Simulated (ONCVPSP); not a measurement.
# O: generating and testing an ONCV potential

Task: generate the file, and judge it by its errors in other configurations, its logarithmic derivatives, its ghosts and its cutoff.

Program: ONCVPSP 4.0.1.1 (patched build). Reference atom: PBEsol, scalar-relativistic, spherical and spin-unpolarised. All values are calculated.

**1. Starting point**

Typed settings, in words:

```json
{
 "element": "oxygen (O, Z = 8)",
 "type": "optimised norm-conserving Vanderbilt (ONCV)",
 "frozen core": "[He]",
 "valence charge": "6",
 "reference configuration": "2s2 2p4",
 "partial waves": "2s: rc 1.00 bohr, ncon 4, nbas 7, qcut 7.5 1/bohr, 3 projectors, debl 1.5 Ha; 2p: rc 1.60 bohr, ncon 3, nbas 7, qcut 9.5 1/bohr, 2 projectors, debl 1 Ha; d scattering state at 0.23 Ha: rc 1.20 bohr, ncon 4, nbas 7, qcut 7.8 1/bohr, 2 projectors, debl 3.6 Ha",
 "local potential": "polynomial inside 0.75 bohr (lpopt 5, dvloc0 0 Ha)",
 "core correction": "not asked for"
}
```

**2. Generation**

File O.dat:

```
# ATOM AND REFERENCE CONFIGURATION
# atsym  z   nc   nv     iexc    psfile
  O 8.00    1    2  -116133      upf
#
#   n    l    f
    1    0    2.00
    2    0    2.00
    2    1    4.00
#
# PSEUDOPOTENTIAL AND OPTIMIZATION
# lmax
    2
#
#   l,   rc,      ep,       ncon, nbas, qcut
    0    1.00    0.00    4    7    7.50
    1    1.60    0.00    3    7    9.50
    2    1.20    0.23    4    7    7.80
#
# LOCAL POTENTIAL
# lloc, lpopt,  rc(5),   dvloc0
    4    5    0.75    0.00
#
# VANDERBILT-KLEINMAN-BYLANDER PROJECTORs
# l, nproj, debl
    0    3    1.50
    1    2    1.00
    2    2    3.60
#
# MODEL CORE CHARGE
# icmod, fcfact, rcfact
    0    0.00    0.00
#
# LOG DERIVATIVE ANALYSIS
# epsh1, epsh2, depsh
   -2.00    5.00    0.02
#
# OUTPUT GRID
# rlmax, drl
    6.00    0.01
#
# TEST CONFIGURATIONS
# ncnf
    4
# nvcnf
#   n    l    f
    2
    2    0    2.00
    2    1    3.00
#
    2
    2    0    2.00
    2    1    2.00
#
    2
    2    0    2.00
    2    1    1.00
#
    2
    2    0    2.00
    2    1    0.00
#
```

Command:

```bash
oncvpsp.x < O.dat > O.out
```

Output in O.out (without the consistency checks and plot data):

```text
ONCVPSP  (Optimized Norm-Conservinng Vanderbilt PSeudopotential)
scalar-relativistic version 4.0.1.1, modified

#   n    l    f        energy (Ha)
    1    0    2.00    -1.8844056E+01
    2    0    2.00    -8.7494968E-01
    2    1    4.00    -3.2979645E-01

Reference configufation results
  iterations    23
  all-electron total energy (Ha)   -7.47488464D+01

Begin loop to  construct optimized pseudo wave functions
and semi-local pseudopoentials for all angular momenta

   Wellstate for l =  0  n =  3
     eigenvalue =   0.6251
     asymptotic potential =   1.1251
     half-point radius =  3.0938

   Wellstate for l =  0  n =  4
     eigenvalue =   2.1251
     asymptotic potential =   2.6251
     half-point radius =  3.1884

Calculating optimized projector #   1

 for l=   0

    Fraction of norm inside rc  0.456632
    Optimizing pswf for qcut=   7.52 a_B^-1,  ecut=  28.26 Ha
    Residual kinetic energy error=  1.62D-03 Ha

    Energy error per electron        Cutoff
         Ha          eV             Ha
         0.01000     0.27211       19.74
         0.00100     0.02721       32.08
         0.00010     0.00272      109.22
         0.00001     0.00027      131.25

Calculating optimized projector #   2

 for l=   0

    Fraction of norm inside rc  0.094842
    Optimizing pswf for qcut=   7.52 a_B^-1,  ecut=  28.26 Ha
    Residual kinetic energy error=  6.47D-04 Ha

    Energy error per electron        Cutoff
         Ha          eV             Ha
         0.01000     0.27211       14.97
         0.00100     0.02721       26.45
         0.00010     0.00272       53.66
         0.00001     0.00027      109.95

Calculating optimized projector #   3

 for l=   0

    Fraction of norm inside rc  0.063073
    Optimizing pswf for qcut=   7.52 a_B^-1,  ecut=  28.26 Ha
    Residual kinetic energy error=  9.83D-04 Ha

    Energy error per electron        Cutoff
         Ha          eV             Ha
         0.01000     0.27211       16.67
         0.00100     0.02721       28.19
         0.00010     0.00272       52.77
         0.00001     0.00027       93.58

   Wellstate for l =  1  n =  3
     eigenvalue =   0.6702
     asymptotic potential =   1.1702
     half-point radius =  3.4255

Calculating optimized projector #   1

 for l=   1

    Fraction of norm inside rc  0.748178
    Optimizing pswf for qcut=   9.50 a_B^-1,  ecut=  45.16 Ha
    Residual kinetic energy error=  6.65D-08 Ha

    Energy error per electron        Cutoff
         Ha          eV             Ha
         0.01000     0.27211       21.49
         0.00100     0.02721       28.04
         0.00010     0.00272       33.24
         0.00001     0.00027       37.63

Calculating optimized projector #   2

 for l=   1

    Fraction of norm inside rc  0.151565
    Optimizing pswf for qcut=   9.50 a_B^-1,  ecut=  45.16 Ha
    Residual kinetic energy error=  1.06D-07 Ha

    Energy error per electron        Cutoff
         Ha          eV             Ha
         0.01000     0.27211       20.63
         0.00100     0.02721       27.85
         0.00010     0.00272       33.57
         0.00001     0.00027       38.25

   Wellstate for l =  2  n =  3
     eigenvalue =   0.2300
     asymptotic potential =   0.7300
     half-point radius =  9.7316

   Wellstate for l =  2  n =  4
     eigenvalue =   3.8300
     asymptotic potential =   4.3300
     half-point radius =  2.3323

Calculating optimized projector #   1

 for l=   2

    Fraction of norm inside rc  0.000912
    Optimizing pswf for qcut=   7.81 a_B^-1,  ecut=  30.48 Ha
    Residual kinetic energy error=  4.24D-07 Ha

    Energy error per electron        Cutoff
         Ha          eV             Ha
         0.01000     0.27211        0.71
         0.00100     0.02721        2.57
         0.00010     0.00272        8.52
         0.00001     0.00027       17.79

Calculating optimized projector #   2

 for l=   2

    Fraction of norm inside rc  0.199133
    Optimizing pswf for qcut=   7.81 a_B^-1,  ecut=  30.48 Ha
    Residual kinetic energy error=  9.07D-04 Ha

    Energy error per electron        Cutoff
         Ha          eV             Ha
         0.01000     0.27211       20.47
         0.00100     0.02721       30.14
         0.00010     0.00272       40.83
         0.00001     0.00027      105.76

Construct Vanderbilt / Kleinmman-Bylander projectors

B matrix Hermiticity error, ll=   0
   1   2    8.4183E-05
   1   3   -1.6632E-04
   2   3    4.6241E-05

  Orthonormal projector coefficients -1.0558E+03  1.3719E+01  2.8184E+00

B matrix Hermiticity error, ll=   1
   1   2    4.8170E-05

  Orthonormal projector coefficients -1.9748E+00 -1.1647E+00

B matrix Hermiticity error, ll=   2
   1   2    8.8772E-06

  Orthonormal projector coefficients -3.7291E+00 -1.7904E+00

Pseudoatom total energy  -15.600045

Diagnostic tests using Vanderbilt-Kleinman-Bylander pseudopotentials
  1 or more projectors used as specified by nproj input data

   l    rcore       rmatch      e in        delta e   norm test  slope test

   0   1.0028271   1.0332751  -0.8749497  -0.0000139   1.0000478   1.0000855
   0   1.0028271   1.0332751   0.6250503   0.0000045   1.0001599   1.0001599
   0   1.0028271   1.0332751   2.1250503   0.0000065   1.0002366   1.0002366

   1   1.6086685   1.6575111  -0.3297964  -0.0000040   1.0000338   1.0000378
   1   1.6086685   1.6575111   0.6702036  -0.0000005   1.0000998   1.0000998

   2   1.2071562   1.2438081   0.2300000   0.0000124   1.0000496   1.0000496
   2   1.2071562   1.2438081   3.8300000   0.0000362   1.0001786   1.0001786

 Testing for bound ghosts
   n   l    E NL Schr. Eq   E Basis Diag.   E Cutoff

       0                     -943.192354    259.58  WARNING - GHOST(-)
   1   0       -0.874964       -0.855791    259.58

   2   1       -0.329800       -0.327642     85.83

 Testing for highly-localized positive-energy ghosts
       l    <radius>/rc     E Basis Diag.   E Cutoff

Test configuration 0

   n   l     f        eae           eps        diff
   1   0  2.0000  -18.84405558
   2   0  2.0000   -0.87494968   -0.87496357   -1.39D-05
   2   1  4.0000   -0.32979645   -0.32980044   -4.00D-06

    Total energies and differences
      AE_ref= -7.47488464D+01  AE_tst= -7.47488464D+01  dif=  0.00D+00
      PS_ref= -1.56000451D+01  PS_tst= -1.56000451D+01  dif= -1.78D-15
      PSP excitation error=  1.78D-15

Test configuration 1

   n   l     f        eae           eps        diff
   1   0  2.0000  -19.53636641
   2   0  2.0000   -1.45099116   -1.45091949    7.17D-05
   2   1  3.0000   -0.89529505   -0.89195872    3.34D-03

    Total energies and differences
      AE_ref= -7.47488464D+01  AE_tst= -7.41476423D+01  dif=  6.01D-01
      PS_ref= -1.56000451D+01  PS_tst= -1.50000101D+01  dif=  6.00D-01
      PSP excitation error=  1.17D-03

Test configuration 2

   n   l     f        eae           eps        diff
   1   0  2.0000  -20.42356599
   2   0  2.0000   -2.13629191   -2.13242415    3.87D-03
   2   1  2.0000   -1.58428943   -1.56922161    1.51D-02

    Total energies and differences
      AE_ref= -7.47488464D+01  AE_tst= -7.29173588D+01  dif=  1.83D+00
      PS_ref= -1.56000451D+01  PS_tst= -1.37779415D+01  dif=  1.82D+00
      PSP excitation error=  9.38D-03

Test configuration 3

   n   l     f        eae           eps        diff
   1   0  2.0000  -21.48996181
   2   0  2.0000   -2.91170515   -2.89644662    1.53D-02
   2   1  1.0000   -2.37983204   -2.33838424    4.14D-02

    Total energies and differences
      AE_ref= -7.47488464D+01  AE_tst= -7.09436692D+01  dif=  3.81D+00
      PS_ref= -1.56000451D+01  PS_tst= -1.18309396D+01  dif=  3.77D+00
      PSP excitation error=  3.61D-02

Test configuration 4

   n   l     f        eae           eps        diff
   1   0  2.0000  -22.72444257
   2   0  2.0000   -3.76251126   -3.72263855    3.99D-02

    Total energies and differences
      AE_ref= -7.47488464D+01  AE_tst= -6.81270259D+01  dif=  6.62D+00
      PS_ref= -1.56000451D+01  PS_tst= -9.07783295D+00  dif=  6.52D+00
      PSP excitation error=  9.96D-02
```

It took 4.3 s on 1 thread of Neoverse-N1, shared host.

Partial waves on a coarse radial grid (AE all-electron, PS pseudo):

| r (bohr) | 2s AE | 2s PS |
| --- | --- | --- |
| 0.080 | -0.4071 | 0.0893 |
| 0.160 | -0.3497 | 0.1848 |
| 0.240 | -0.1214 | 0.2885 |
| 0.320 | 0.1444 | 0.3986 |
| 0.400 | 0.3889 | 0.5113 |
| 0.480 | 0.5902 | 0.6233 |
| 0.560 | 0.7431 | 0.7307 |
| 0.640 | 0.8500 | 0.8264 |
| 0.720 | 0.9172 | 0.9006 |
| 0.800 | 0.9518 | 0.9453 |
| 0.880 | 0.9607 | 0.9596 |
| 0.960 | 0.9501 | 0.9501 |
| 1.040 | 0.9252 | 0.9251 |
| 1.120 | 0.8901 | 0.8900 |
| 1.200 | 0.8481 | 0.8481 |
| 1.280 | 0.8020 | 0.8019 |
| 1.360 | 0.7536 | 0.7536 |
| 1.440 | 0.7045 | 0.7044 |
| 1.520 | 0.6557 | 0.6556 |
| 1.600 | 0.6080 | 0.6080 |
| 1.680 | 0.5621 | 0.5620 |
| 1.760 | 0.5182 | 0.5182 |
| 1.840 | 0.4766 | 0.4766 |
| 1.920 | 0.4375 | 0.4375 |
| 2.000 | 0.4009 | 0.4009 |
| 2.080 | 0.3667 | 0.3667 |

**3. The configuration tests of the same run**

The tests as a table, with energies relative to 2s2 2p4.

```csv
valence configuration,charge,ΔE all-electron (eV),error AE − PS (meV)
2s2 2p3,+1,16.360,+32
2s2 2p2,+2,49.837,+255
2s2 2p1,+3,103.545,+982
2s2 2p0,+4,180.189,+2710
```

**4. Logarithmic derivatives**

Taken from the files of the generation run. The phase is arctan(r·R′/R) of the radial function R, unwrapped, with energies in Ha. A pole is an energy at which the radial function vanishes at the test radius. The pseudo phase is shifted by a multiple of π to meet the all-electron one at the reference energy. Levels narrower than the energy grid can be missing from the poles. The last column is the largest difference on the grid between −0.5 and +0.5 Ha.

| channel | radius (bohr) | reference (Ha) | poles AE | poles PS | window around the reference with phases within 0.05 rad (Ha) | largest difference near zero (rad) |
| --- | --- | --- | --- | --- | --- | --- |
| s | 1.01 | -0.87 | 3.40 | 3.40 | the whole range | 0.000 |
| p | 1.63 | -0.33 | 0.27 | 0.27 | the whole range | 0.000 |
| d | 1.22 | 0.23 | none | none | the whole range | 0.000 |

Phases (rad) along the scan:

| E (Ha) | d AE | d PS | s AE | s PS |
| --- | --- | --- | --- | --- |
| -1.98 | 1.125 | 1.125 | -0.352 | -0.352 |
| -1.62 | 1.093 | 1.093 | -0.582 | -0.582 |
| -1.26 | 1.054 | 1.054 | -0.775 | -0.775 |
| -0.90 | 1.007 | 1.007 | -0.931 | -0.931 |
| -0.54 | 0.950 | 0.950 | -1.054 | -1.054 |
| -0.18 | 0.877 | 0.877 | -1.151 | -1.151 |
| 0.18 | 0.783 | 0.783 | -1.230 | -1.230 |
| 0.54 | 0.661 | 0.661 | -1.293 | -1.293 |
| 0.90 | 0.499 | 0.499 | -1.346 | -1.346 |
| 1.26 | 0.287 | 0.287 | -1.391 | -1.391 |
| 1.62 | 0.026 | 0.026 | -1.430 | -1.430 |
| 1.98 | -0.260 | -0.260 | -1.464 | -1.464 |
| 2.34 | -0.529 | -0.529 | -1.495 | -1.495 |
| 2.70 | -0.754 | -0.754 | -1.523 | -1.523 |
| 3.06 | -0.927 | -0.927 | -1.548 | -1.548 |
| 3.42 | -1.059 | -1.059 | -1.572 | -1.572 |
| 3.78 | -1.160 | -1.160 | -1.595 | -1.595 |
| 4.14 | -1.239 | -1.239 | -1.617 | -1.617 |
| 4.50 | -1.302 | -1.302 | -1.638 | -1.638 |
| 4.86 | -1.353 | -1.353 | -1.660 | -1.660 |

**5. Convergence and ghost test**

Read off the output, the cutoffs (Ha) at which the residual kinetic energy of the hardest occupied pseudo-wave falls to 1 and 0.1 mHa per electron: 32 Ha and 109 Ha.

The program's own ghost test: GHOST(-) flagged for s at -25665.6 eV; no localised positive-energy state flagged.

Cutoff (Ha) at which the first wave of each channel reaches a given error (Ha per electron):

| error | s | p | d |
| --- | --- | --- | --- |
| 1.0e-02 | 19.7 | 21.5 | 0.7 |
| 3.2e-03 | 25.1 | 24.9 | 1.2 |
| 1.0e-03 | 32.1 | 28.0 | 2.6 |
| 3.2e-04 | 89.5 | 30.8 | 4.9 |
| 1.0e-04 | 109.2 | 33.2 | 8.5 |
| 3.2e-05 | 121.0 | 35.6 | 13.0 |
| 1.0e-05 | 131.3 | 37.6 | 17.8 |

**6. Outcome**

```
                                                quantity                   value
  cutoffs for 1 and 0.1 mHa per electron, occupied waves        32 Ha and 109 Ha
                                            bound ghosts       s at -25665.57 eV
                                          GHOST(+) flags      none at low energy
                            largest test error (AE − PS)  +2710 meV, for 2s2 2p0
largest phase difference near zero energy, channels read               0.000 rad
```

In words: It has a bound ghost (s), a state that the atom doesn't have, and that rules the file out. By total energies transferability is poor: the largest error is 2710 meV on 180.2 eV, for 2s2 2p0. That test lies far up in energy; among those under 40 eV, nearer to bonding, the largest error is 32 meV. The potential is of middling hardness: the looser tolerance needs 32 Ha. The tighter tolerance needs 109 Ha, and converged work needs a cutoff nearer that. Near zero energy the phases of the channels with partial waves agree within 0.001 rad. These are tests on the free atom; a crystal test is still owed.
